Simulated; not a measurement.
**BePd3O4: one candidate structure**

Where does BePd3O4 go from the start given, Tl3VS4 type (I-43m, No. 217)?

Program: an electronic-structure code. Level of theory: DFT PBE, scalar-relativistic, plane waves, PAW. These are calculated values, not measurements.

2 further runs of the same task are left out: 2 set aside as unsound or not needed. Runs told in other sessions of the task aren't counted.

### 1 The starting structure

It takes space group I-43m (No. 217, cubic). The conventional cell has a = 5.737 Å, b = 5.737 Å, c = 5.737 Å, α = 90.00°, β = 90.00°, γ = 90.00°. Be (site symmetry -43m) is surrounded by 4 O at 1.66 Å. Around Pd (site symmetry -42m) lie 4 O at 2.34 Å. O (site symmetry 3m) is surrounded by 1 Be at 1.66 Å and 3 Pd at 2.34 Å.

Coordinates:

```
Be Pd O
1.0
    -2.86855    2.86855    2.86855
     2.86855   -2.86855    2.86855
     2.86855    2.86855   -2.86855
Be Pd O
1 3 4
Cartesian
  0.0000 0.0000 0.0000
  2.8685 0.0000 0.0000
  0.0000 2.8685 0.0000
  0.0000 0.0000 2.8685
  0.9581 0.9581 0.9581
  -1.9105 1.9105 1.9105
  1.9105 1.9105 -1.9105
  1.9105 -1.9105 1.9105
```

This is candidate A: Tl3VS4 type (I-43m, No. 217).

### 2 Quick check of gap, pressure and forces (candidate A)

input.yaml

```yaml
crystal:
  lattice:
    - [-2.8685485782, 2.8685485782, 2.8685485782]
    - [2.8685485782, -2.8685485782, 2.8685485782]
    - [2.8685485782, 2.8685485782, -2.8685485782]
  atoms:
    - { symbol: Be, position: [0.0, 0.0, 0.0] }
    - { symbol: Pd, position: [0.0, 0.5, 0.5] }
    - { symbol: Pd, position: [0.5, 0.0, 0.5] }
    - { symbol: Pd, position: [0.5, 0.5, 0.0] }
    - { symbol: O, position: [0.334, 0.334, 0.334] }
    - { symbol: O, position: [0.666, 0.0, 0.0] }
    - { symbol: O, position: [0.0, 0.0, 0.666] }
    - { symbol: O, position: [0.0, 0.666, 0.0] }
basis:
  ecutwfc: 420
kpoints:
  mp_grid: { grid: [4, 4, 4] }
hamiltonian:
  xc: pbe
scf:
  occupations: { method: gaussian, width: 0.1 }
  lower_state_search: "off"
output:
  forces: true
  stress: true
  eigenvalues: true
```

Run with:

```
> dft run input.yaml --threads 1 --pin off --max-ram 2560MiB --backend cpu --events-out ev --progress --plain --runs-dir out
```

Standard output (excerpt; [...] marks lines left out):

```text
[...]
SCF converged after 7 iterations
Free energy (F): -23273.975222 eV
[...]
E sigma→0 (E₀):  -23273.958310 eV
Entropy (-TS):   -0.033823 eV (-4.228 meV/atom)
Fermi energy:    10.948649 eV
[...]
--- Forces (eV/Å), atoms counted from 1 ---
  atom   1  Be    -0.00000000     0.00000000    -0.00000000
  atom   2  Pd    -0.00000000     0.00000000     0.00000000
  atom   3  Pd    -0.00000000     0.00000000    -0.00000000
  atom   4  Pd    -0.00000000     0.00000000    -0.00000000
  atom   5  O     -0.20803056    -0.20803056    -0.20803056
  atom   6  O     -0.20803056     0.20803056     0.20803056
  atom   7  O      0.20803056     0.20803056    -0.20803056
  atom   8  O      0.20803056    -0.20803056     0.20803056
[...]
--- Stress (GPa, compression-positive) ---
      -13.081508       0.000000       0.000000
        0.000000     -13.081508       0.000000
        0.000000       0.000000     -13.081508
  P = ⅓ Tr σ = -13.0815 GPa (-130.815 kbar)
--- Band table (eV; the first three rows and the last of 8) ---
[...]
```

Run time: 2.5 s. Hardware: 1 thread of Arm Neoverse V2, shared host; peak memory 0.31 GiB.

The probe gives pressure -13.1 GPa, largest force 0.36 eV/Å, gap on this mesh none (metal). Stress or forces are large, so a loose relaxation on a coarse mesh comes first.

### 3 Coarse relaxation (candidate A)

input.yaml, as its differences from that of step 2:

```diff
@@ -27 +27,6 @@
   eigenvalues: true
+relax:
+  adjacent_minimum: "off"
+  f_tol: 0.04
+  max_steps: 70
+  cell: { stress_tol: 0.4 }
```

Run with:

```
> dft run input.yaml --threads 1 --pin off --max-ram 2560MiB --backend cpu --events-out ev --progress --plain --runs-dir out
```

Standard output:

```text
Warning: RAYON_NUM_THREADS=1 ignored (pool sized by the plan → 1); use --threads N
Engine: dft, aarch64-unknown-linux-gnu
Pseudopotentials: kind: paw
Pseudopotential: Be, paw, valence charge 2, recommended cutoff 420 eV (normal), Be.paw
Pseudopotential: Pd, paw, valence charge 18, recommended cutoff 420 eV (normal), Pd.paw
Pseudopotential: O, paw, valence charge 6, recommended cutoff 420 eV (normal), O.paw
Functional definition: PBE
  parameter kappa = 0.804
  parameter beta = 0.06672455060314922
  exchange = pbe_x(kappa = kappa, mu = beta*pi^2/3)
  correlation = pbe_c(beta = beta)
Crystal: 8 atoms, lattice volume = 94.416 Å³
Basis set: ecut = 420 eV, 1865 PW (Γ), exchange–correlation on 72×72×72 points (8 copies of the dense FFT grid, shifted against one another)
Bands: 48, of which v1, the nominal top of the filled ones, is band 40 counted from 1 (39 counted from 0)
Symmetry: 24 space group operations
Space group: I-43m (ITA 217), of the structure as read, at distance tolerance 4.6e-5 Å
k-points: 8 of 64 (time reversal used)
Non-local potential: Be, projectors of the file, l = 0: 2, l = 1: 2, l = 2: 1
Non-local potential: Pd, projectors of the file, l = 0: 2, l = 1: 2, l = 2: 2, l = 3: 1
Non-local potential: O, projectors of the file, l = 0: 2, l = 1: 2, l = 2: 1
PAW form: soft (Blöchl's): semilocal exchange-correlation on the pseudo side does not see the compensation charge
PAW one-centre angular grid: Be, 110 points (default); XC on 64 Gauss nodes
PAW one-centre angular grid: Pd, 590 points (default); XC on 64 Gauss nodes
PAW one-centre angular grid: O, 110 points (default); XC on 64 Gauss nodes
Initial density: superposition of atomic densities (neutral atoms: chi_scale 0, normalization atom), corrected by the library's trained network
Initial wavefunctions: pseudopotential atomic-orbital guess
Functional: x = pbe(κ = 0.804, μ = 0.2195149727645171), c = pbe(β = 0.06672455060314922)
SCF iter   1: F=—  HF=-23273.979578 eV  |F-HF|=—  |Δ(HF+E_count)|=         —  Δρ=1.24e-2  dr2=2.79e-2  ethr=1.77e-3  ⟨swp⟩=5.4  Hψ=1405  notcnv=0  defer=2
preconditioner: auto → Kerker (q_TF=auto, 2.654 Å⁻¹)  [metal: Δε(μ)=0.046 eV  Ē_g=9.042 eV  σ=0.100 eV  W_gap=0.25  n_scr=18 (ndim 8)  ℏωp=28.6 eV  f_vac=0.001  D(μ)=6.89/eV (n_scr^D=78)]
SCF iter   2: F=—  HF=-23273.976186 eV  |F-HF|=—  |Δ(HF+E_count)|=   3.39e-3  Δρ=6.36e-3  dr2=8.06e-3  ethr=3.49e-5  ⟨swp⟩=1.0  Hψ=448  notcnv=0  defer=4
SCF iter   3: F=—  HF=-23273.975185 eV  |F-HF|=—  |Δ(HF+E_count)|=   1.00e-3  Δρ=5.63e-4  dr2=1.94e-4  ethr=1.01e-5  ⟨swp⟩=2.5  Hψ=606  notcnv=0  defer=4
SCF iter   4: F=—  HF=-23273.975229 eV  |F-HF|=—  |Δ(HF+E_count)|=   4.37e-5  Δρ=1.89e-4  dr2=3.28e-5  ethr=2.42e-7  ⟨swp⟩=1.0  Hψ=375  notcnv=0  defer=4
SCF iter   5: F=—  HF=-23273.975220 eV  |F-HF|=—  |Δ(HF+E_count)|=   8.57e-6  Δρ=4.98e-5  dr2=2.94e-6  ethr=4.10e-8  ⟨swp⟩=2.2  Hψ=599  notcnv=0  defer=4
SCF iter   6: F=—  HF=-23273.975222 eV  |F-HF|=—  |Δ(HF+E_count)|=   1.35e-6  Δρ=1.62e-5  dr2=3.04e-7  ethr=3.68e-9  ⟨swp⟩=2.5  Hψ=601  notcnv=0  defer=4
SCF iter   7: F=-23273.975222 eV  HF=-23273.975222 eV  |F-HF|=2.10e-9  |Δ(HF+E_count)|=   1.50e-7  Δρ=5.66e-6  dr2=2.32e-8  ethr=1.25e-10  ⟨swp⟩=8.5  Hψ=1445  notcnv=0
SCF 1 converged in 7 iterations: F = -23273.975222 eV  dr2 = 2.32e-8
relax step   1: F+E_penalty+E_count = -23273.97522180 eV  Δ(F+E_penalty+E_count) = +0.000e0 eV  max|allowed force component| = 2.080e-1 eV/Å  Δτ_max = 0.0000 Å  P = -13.082 GPa  Ω = 94.416 Å³  (7 SCF iters, dr2 threshold 1.00e-7 eV, accepted)
Crystal: 8 atoms, lattice volume = 82.819 Å³
Basis set: ecut = 420 eV, 1601 PW (Γ), exchange–correlation on 72×72×72 points (8 copies of the dense FFT grid, shifted against one another)
Initial density: handed on by an earlier stage of this run
Initial wavefunctions: those handed on with the density
iter 1 solved again at ethr=5.36e-4 eV; its pass at ethr=3.10e-3 eV (dr2=4.29e-1 eV) is discarded
SCF iter   1: F=—  HF=-23274.422815 eV  |F-HF|=—  |Δ(HF+E_count)|=         —  Δρ=2.26e-2  dr2=4.31e-1  ethr=5.36e-4  ⟨swp⟩=1.4  Hψ=1616  notcnv=0
preconditioner: auto → Kerker (q_TF=auto, 2.713 Å⁻¹)  [metal: Δε(μ)=0.122 eV  Ē_g=9.937 eV  σ=0.100 eV  W_gap=0.47  n_scr=18 (ndim 8)  ℏωp=30.5 eV  f_vac=0.000  D(μ)=7.29/eV (n_scr^D=86)]
SCF iter   2: F=—  HF=-23274.377454 eV  |F-HF|=—  |Δ(HF+E_count)|=   4.54e-2  Δρ=1.14e-2  dr2=1.36e-1  ethr=5.36e-4  ⟨swp⟩=1.1  Hψ=385  notcnv=0
SCF iter   3: F=—  HF=-23274.354624 eV  |F-HF|=—  |Δ(HF+E_count)|=   2.28e-2  Δρ=2.05e-3  dr2=5.55e-3  ethr=1.70e-4  ⟨swp⟩=1.5  Hψ=388  notcnv=0
SCF iter   4: F=—  HF=-23274.353248 eV  |F-HF|=—  |Δ(HF+E_count)|=   1.38e-3  Δρ=4.28e-4  dr2=2.42e-4  ethr=6.94e-6  ⟨swp⟩=2.1  Hψ=565  notcnv=0
SCF iter   5: F=—  HF=-23274.353163 eV  |F-HF|=—  |Δ(HF+E_count)|=   8.53e-5  Δρ=1.23e-4  dr2=1.83e-5  ethr=3.03e-7  ⟨swp⟩=2.0  Hψ=542  notcnv=0
SCF iter   6: F=—  HF=-23274.353162 eV  |F-HF|=—  |Δ(HF+E_count)|=   5.57e-7  Δρ=3.57e-5  dr2=8.47e-7  ethr=2.29e-8  ⟨swp⟩=2.0  Hψ=585  notcnv=0
SCF iter   7: F=-23274.353163 eV  HF=-23274.353163 eV  |F-HF|=1.97e-8  |Δ(HF+E_count)|=   4.58e-7  Δρ=1.54e-5  dr2=1.29e-7  ethr=1.00e-9  ⟨swp⟩=6.5  Hψ=1496  notcnv=0
SCF 2 converged in 7 iterations: F = -23274.353163 eV  dr2 = 1.29e-7
relax step   2: F+E_penalty+E_count = -23274.35316272 eV  Δ(F+E_penalty+E_count) = -3.779e-1 eV  max|allowed force component| = 2.804e-1 eV/Å  Δτ_max = 0.0528 Å  P = +3.673 GPa  Ω = 82.819 Å³  energy of the carried Pulay correction = +4.194e-2 eV  (7 SCF iters, dr2 threshold 8.00e-7 eV, accepted)
Crystal: 8 atoms, lattice volume = 85.875 Å³
Basis set: ecut = 420 eV, 1721 PW (Γ), exchange–correlation on 72×72×72 points (8 copies of the dense FFT grid, shifted against one another)
iter 1 solved again at ethr=4.11e-5 eV; its pass at ethr=3.10e-3 eV (dr2=3.29e-2 eV) is discarded
SCF iter   1: F=—  HF=-23274.407397 eV  |F-HF|=—  |Δ(HF+E_count)|=         —  Δρ=8.96e-3  dr2=3.30e-2  ethr=4.11e-5  ⟨swp⟩=1.6  Hψ=1921  notcnv=0
preconditioner: auto → Kerker (q_TF=auto, 2.696 Å⁻¹)  [metal: Δε(μ)=0.053 eV  Ē_g=9.666 eV  σ=0.100 eV  W_gap=0.27  n_scr=18 (ndim 8)  ℏωp=30.0 eV  f_vac=0.000  D(μ)=6.10/eV (n_scr^D=78)]
SCF iter   2: F=—  HF=-23274.403682 eV  |F-HF|=—  |Δ(HF+E_count)|=   3.72e-3  Δρ=4.47e-3  dr2=9.46e-3  ethr=4.11e-5  ⟨swp⟩=1.0  Hψ=384  notcnv=0
SCF iter   3: F=—  HF=-23274.402500 eV  |F-HF|=—  |Δ(HF+E_count)|=   1.18e-3  Δρ=5.28e-4  dr2=2.70e-4  ethr=1.18e-5  ⟨swp⟩=2.5  Hψ=586  notcnv=0
SCF iter   4: F=—  HF=-23274.402427 eV  |F-HF|=—  |Δ(HF+E_count)|=   7.32e-5  Δρ=1.10e-4  dr2=1.46e-5  ethr=3.38e-7  ⟨swp⟩=1.1  Hψ=385  notcnv=0
SCF iter   5: F=—  HF=-23274.402425 eV  |F-HF|=—  |Δ(HF+E_count)|=   1.88e-6  Δρ=3.66e-5  dr2=1.25e-6  ethr=1.83e-8  ⟨swp⟩=2.2  Hψ=555  notcnv=0
SCF iter   6: F=-23274.402425 eV  HF=-23274.402425 eV  |F-HF|=7.26e-8  |Δ(HF+E_count)|=   9.02e-8  Δρ=1.54e-5  dr2=2.12e-7  ethr=1.00e-9  ⟨swp⟩=5.9  Hψ=1504  notcnv=0
SCF 3 converged in 6 iterations: F = -23274.402425 eV  dr2 = 2.12e-7
relax step   3: F+E_penalty+E_count = -23274.40242517 eV  Δ(F+E_penalty+E_count) = -4.926e-2 eV  max|allowed force component| = 7.650e-2 eV/Å  Δτ_max = 0.0343 Å  P = -1.376 GPa  Ω = 85.875 Å³  energy of the carried Pulay correction = +3.036e-2 eV  (6 SCF iters, dr2 threshold 8.00e-7 eV, accepted)
[... 11 lines left out ...]
relax step   4: F+E_penalty+E_count = -23274.40827724 eV  Δ(F+E_penalty+E_count) = -5.852e-3 eV  max|allowed force component| = 7.614e-3 eV/Å  Δτ_max = 0.0051 Å  P = -0.182 GPa  Ω = 85.365 Å³  energy of the carried Pulay correction = +3.227e-2 eV  (6 SCF iters, dr2 threshold 8.00e-7 eV, accepted)
[... 11 lines left out ...]
relax step   5: F+E_penalty+E_count = -23274.38729220 eV  Δ(F+E_penalty+E_count) = +2.099e-2 eV  max|allowed force component| = 7.488e-3 eV/Å  Δτ_max = 0.0000 Å  P = -0.578 GPa  Ω = 85.365 Å³  stress off target by 5.78e-1 GPa  SCF on the basis re-selected at this cell (its energy is not comparable with the rows above)  (6 SCF iters)
[... 13 lines left out ...]
relax step   6: F+E_penalty+E_count = -23274.38891861 eV  Δ(F+E_penalty+E_count) = -1.626e-3 eV  max|allowed force component| = 2.602e-4 eV/Å  Δτ_max = 0.0004 Å  P = -0.008 GPa  Ω = 85.069 Å³  energy of the carried Pulay correction = +1.096e-3 eV  (6 SCF iters, dr2 threshold 8.00e-7 eV, accepted)
iter 1 solved again at ethr=4.97e-8 eV; its pass at ethr=3.10e-3 eV (dr2=3.98e-5 eV) is discarded
SCF iter   1: F=—  HF=-23274.388037 eV  |F-HF|=—  |Δ(HF+E_count)|=         —  Δρ=2.49e-5  dr2=8.58e-8  ethr=4.97e-8  ⟨swp⟩=3.8  Hψ=2430  notcnv=0
preconditioner: auto → Kerker (q_TF=auto, 2.701 Å⁻¹)  [metal: Δε(μ)=0.041 eV  Ē_g=9.743 eV  σ=0.100 eV  W_gap=0.22  n_scr=18 (ndim 8)  ℏωp=30.1 eV  f_vac=0.000  D(μ)=6.29/eV (n_scr^D=78)]
SCF iter   2: F=—  HF=-23274.388007 eV  |F-HF|=—  |Δ(HF+E_count)|=   2.99e-5  Δρ=1.25e-5  dr2=1.68e-8  ethr=1.07e-10  ⟨swp⟩=2.0  Hψ=632  notcnv=0
iter 3 did not close the SCF: its close was put off for the readings that it lacked (scf_convergence_deferred on its scf_iter line)
SCF iter   3: F=-23274.388007 eV  HF=-23274.388007 eV  |F-HF|=2.69e-10  |Δ(HF+E_count)|=   4.28e-8  Δρ=1.82e-6  dr2=1.08e-9  ethr=2.10e-11  ⟨swp⟩=2.0  Hψ=609  notcnv=0
iter 4 did not close the SCF: its close was put off for the readings that it lacked (scf_convergence_deferred on its scf_iter line)
SCF iter   4: F=-23274.388007 eV  HF=-23274.388007 eV  |F-HF|=1.09e-11  |Δ(HF+E_count)|=  8.11e-10  Δρ=3.04e-7  dr2=4.98e-11  ethr=1.36e-12  ⟨swp⟩=2.0  Hψ=541  notcnv=0
iter 5 did not close the SCF: its close was put off for the readings that it lacked (scf_convergence_deferred on its scf_iter line)
SCF iter   5: F=-23274.388007 eV  HF=-23274.388007 eV  |F-HF|=7.28e-12  |Δ(HF+E_count)|=  3.64e-12  Δρ=8.72e-8  dr2=7.91e-12  ethr=1.00e-12  ⟨swp⟩=1.0  Hψ=384  notcnv=0
iter 6 did not close the SCF: its close was put off for the readings that it lacked (scf_convergence_deferred on its scf_iter line)
SCF iter   6: F=-23274.388007 eV  HF=-23274.388007 eV  |F-HF|=0.00e0  |Δ(HF+E_count)|=  7.28e-12  Δρ=3.41e-8  dr2=1.82e-12  ethr=1.00e-12  ⟨swp⟩=1.0  Hψ=384  notcnv=0
SCF iter   7: F=-23274.388007 eV  HF=-23274.388007 eV  |F-HF|=7.28e-12  |Δ(HF+E_count)|=    0.00e0  Δρ=6.67e-9  dr2=5.91e-14  ethr=1.00e-12  ⟨swp⟩=1.0  Hψ=800  notcnv=0
SCF 7 converged in 7 iterations: F = -23274.388007 eV  dr2 = 5.91e-14
relax step   7: F+E_penalty+E_count = -23274.38800694 eV  Δ(F+E_penalty+E_count) = +9.117e-4 eV  max|allowed force component| = 2.219e-4 eV/Å  Δτ_max = 0.0000 Å  P = -0.021 GPa  Ω = 85.069 Å³  stress off target by 2.09e-2 GPa  SCF on the basis re-selected at this cell (its energy is not comparable with the rows above)  (7 SCF iters)
basis re-selected at this cell: Δ(F+E_penalty+E_count) = +9.117e-4 eV, ΔP = -0.013 GPa vs the last step (what re-selecting the basis moved, of the pressure what is left beyond the Pulay correction that the steps carried, after the strain that the cell walked since its last selection, with what the two solves' SCF thresholds leave and, on support functions, any second-order correction that the steps lacked; it is no measure of the basis error at this ecutwfc). This SCF's stress stands 2.09e-2 GPa from its target on what of the cell is left free (relax.cell.stress_tol is 4.00e-1 GPa) and its largest allowed force component is 2.22e-4 eV/Å (relax.f_tol is 4.00e-2 eV/Å): within both
SCF converged after 7 iterations
Free energy (F): -23274.388007 eV
Harris-Foulkes:  -23274.388007 eV  (|F-HF|=7.28e-12)
Internal energy: -23274.356575 eV  (E = F + TS)
E sigma→0 (E₀):  -23274.372291 eV
Entropy (-TS):   -0.031432 eV (-3.929 meV/atom)
Fermi energy:    13.033520 eV
--- Per-component energies (eV) ---
  E_band       = -655.636435
  E_kinetic    = 2245.853630
  E_local      = -7476.107319  (includes V_loc(G=0)·N_el)
  E_nonlocal   = 856.077923
  E_hartree    = 2934.619787
  E_xc         = -813.359645
  E_vxc        = -1022.192260  (∫ρ·V_xc dr)
  E_paw        = -11940.449337  (= ΣΔE_a)
  E_vpaw       = -1128.517932  (= ΣTr[D̂ρ^β])
  E_aug_tail   = 0.009939  (compensation charges beyond the density's cutoff)
  E_ewald      = -9081.001552
  E_smearing   = -0.031432  (= −TS)
  E_closure    = 0.000000  (closes the sum)
  Σ components = -23274.388007   (vs F -23274.388007, Δ=0.00e0)
--- Forces (eV/Å), atoms counted from 1 ---
  atom   1  Be    -0.00000000    -0.00000000    -0.00000000
  atom   2  Pd    -0.00000000    -0.00000000     0.00000000
  atom   3  Pd    -0.00000000     0.00000000    -0.00000000
  atom   4  Pd    -0.00000000     0.00000000    -0.00000000
  atom   5  O     -0.00022186    -0.00022186    -0.00022186
  atom   6  O     -0.00022186     0.00022186     0.00022186
  atom   7  O      0.00022186     0.00022186    -0.00022186
  atom   8  O      0.00022186    -0.00022186     0.00022186
  max |Σ_I F_I| component: 1.38e-16 eV/Å
--- Stress (GPa, compression-positive) ---
       -0.020875       0.000000       0.000000
       -0.000000      -0.020875       0.000000
        0.000000       0.000000      -0.020875
  P = ⅓ Tr σ = -0.0209 GPa (-0.209 kbar)
--- Band table (eV; the first three rows and the last of 8) ---
  k-point 0: bands = ["-71.2611", "-71.2365", "-71.2365", "-37.1509", "-37.1509", "-37.1509", "-36.9893", "-36.9893", "-36.9893", "-36.7922", "-36.7922", "-36.7922", "-6.1448", "-4.7821", "-4.7821", "-4.7821", "6.9712", "6.9712", "6.9712", "7.1964", "8.1294", "8.1294", "8.9530", "8.9530", "8.9530", "9.5878", "9.5878", "10.4022", "10.4022", "10.4022", "11.3322", "11.6317", "11.6317", "11.6317", "11.6793", "11.6793", "11.6793", "12.5964", "12.5964", "12.5964", "13.1035", "13.2475", "13.2475", "14.5809", "21.7156", "21.7156", "21.7156", "22.1404"]
  k-point 1: bands = ["-71.2580", "-71.2396", "-71.2365", "-37.1521", "-37.1509", "-37.1499", "-36.9896", "-36.9612", "-36.9604", "-36.8218", "-36.8209", "-36.7922", "-5.9524", "-4.9010", "-4.8305", "-4.7959", "6.7316", "6.8276", "7.3642", "7.7997", "8.2111", "8.4478", "8.5380", "8.5416", "8.6506", "9.4320", "9.8714", "10.0753", "10.0944", "10.5455", "11.2378", "11.3296", "11.3337", "11.5236", "11.7418", "12.1283", "12.1534", "12.2948", "12.4077", "12.5528", "12.9936", "13.2269", "13.4269", "15.8751", "19.7726", "20.7439", "21.4193", "23.6002"]
  k-point 2: bands = ["-71.2528", "-71.2447", "-71.2366", "-37.1532", "-37.1508", "-37.1489", "-36.9898", "-36.8928", "-36.8917", "-36.8914", "-36.8896", "-36.7923", "-5.6663", "-5.1195", "-4.8741", "-4.8099", "6.6326", "7.2270", "7.5775", "7.7916", "8.0638", "8.3474", "8.3921", "8.6615", "8.6741", "8.8606", "9.6790", "10.0761", "10.7102", "10.9278", "11.0282", "11.0680", "11.2497", "11.3121", "11.4598", "11.7988", "12.0905", "12.1431", "12.3788", "12.4983", "13.2965", "13.4512", "13.6090", "17.7108", "18.0208", "19.9952", "21.4009", "23.6520"]
  k-point 7: bands = ["-71.2528", "-71.2528", "-71.2286", "-37.1523", "-37.1523", "-37.1523", "-36.9887", "-36.9887", "-36.9887", "-36.7921", "-36.7921", "-36.7921", "-5.4323", "-4.9754", "-4.9754", "-4.9754", "6.7714", "6.7714", "7.3207", "7.3207", "7.3207", "7.5730", "9.2456", "9.2794", "9.2794", "9.2794", "9.6157", "9.6157", "9.6806", "9.6806", "9.6806", "11.7469", "11.7469", "11.7469", "12.1230", "12.8479", "12.8479", "12.8479", "12.9389", "12.9389", "12.9389", "13.2780", "13.2780", "19.5355", "19.5355", "19.5355", "20.2666", "20.2666"]
--- Relaxed structure (5 steps of the walk, 5 accepted, 2 SCFs on fresh bases) ---
  F+E_penalty+E_count = -23274.38800694 eV   max|allowed force component| = 2.219e-4 eV/Å   (the final SCF, on the basis selected at the relaxed cell)
  cell:  # Å, volume = 85.0692 Å³
    - [-2.7705808106411007, 2.7705808106411007, 2.7705808106411007]
    - [2.7705808106411007, -2.7705808106411007, 2.7705808106411007]
    - [2.7705808106411007, 2.7705808106411007, -2.7705808106411007]
  atoms:
    - { symbol: Be, position: [-5.385957579847971e-19, -2.5512430641385233e-19, -3.023695483423433e-19] }
    - { symbol: Pd, position: [-5.385957579847974e-19, 0.5, 0.5] }
    - { symbol: Pd, position: [0.5, -2.5512430641385055e-19, 0.5] }
    - { symbol: Pd, position: [0.5, 0.5, -3.0236954834234083e-19] }
    - { symbol: O, position: [0.3367848793657396, 0.3367848793657396, 0.3367848793657396] }
    - { symbol: O, position: [0.6632151206342602, 0.0, 0.0] }
    - { symbol: O, position: [0.0, 0.0, 0.6632151206342602] }
    - { symbol: O, position: [0.0, 0.6632151206342602, 0.0] }
```

It took 21 s on 1 thread of Arm Neoverse V2, shared host; peak memory 0.33 GiB.

The steps of the relaxation:

```csv
step,E - E(step 1) (eV/cell),largest force component (eV/Å),pressure (GPa),volume (Å³)
1,0.0000,0.2080,-13.08,94.42
2,-0.3779,0.2804,3.67,82.82
3,-0.4272,0.0765,-1.38,85.87
4,-0.4331,0.0076,-0.18,85.36
5,-0.4121,0.0075,-0.58,85.36
6,-0.4137,0.0003,-0.01,85.07
7,-0.4128,0.0002,-0.02,85.07
```

Step 1 is the start. Steps 5, 7 each repeat the geometry before them on a plane-wave basis chosen anew, so the energy can jump there without any move.

Lengths and angles in the start's conventional setting:

|  | before | after | change |
| --- | --- | --- | --- |
| a (Å) | 5.737 | 5.541 | -3.4 % |
| b (Å) | 5.737 | 5.541 | -3.4 % |
| c (Å) | 5.737 | 5.541 | -3.4 % |
| volume (Å³/atom) | 11.80 | 10.63 | -9.9 % |
| shortest distance (Å) | 1.659 | 1.616 | -2.6 % |
| space group (0.01 Å) | I-43m | I-43m | same |

Forces and stress were held to the start's 24 operations: a distortion of lower symmetry was not tested.

(Continued in part 2 of 2.)
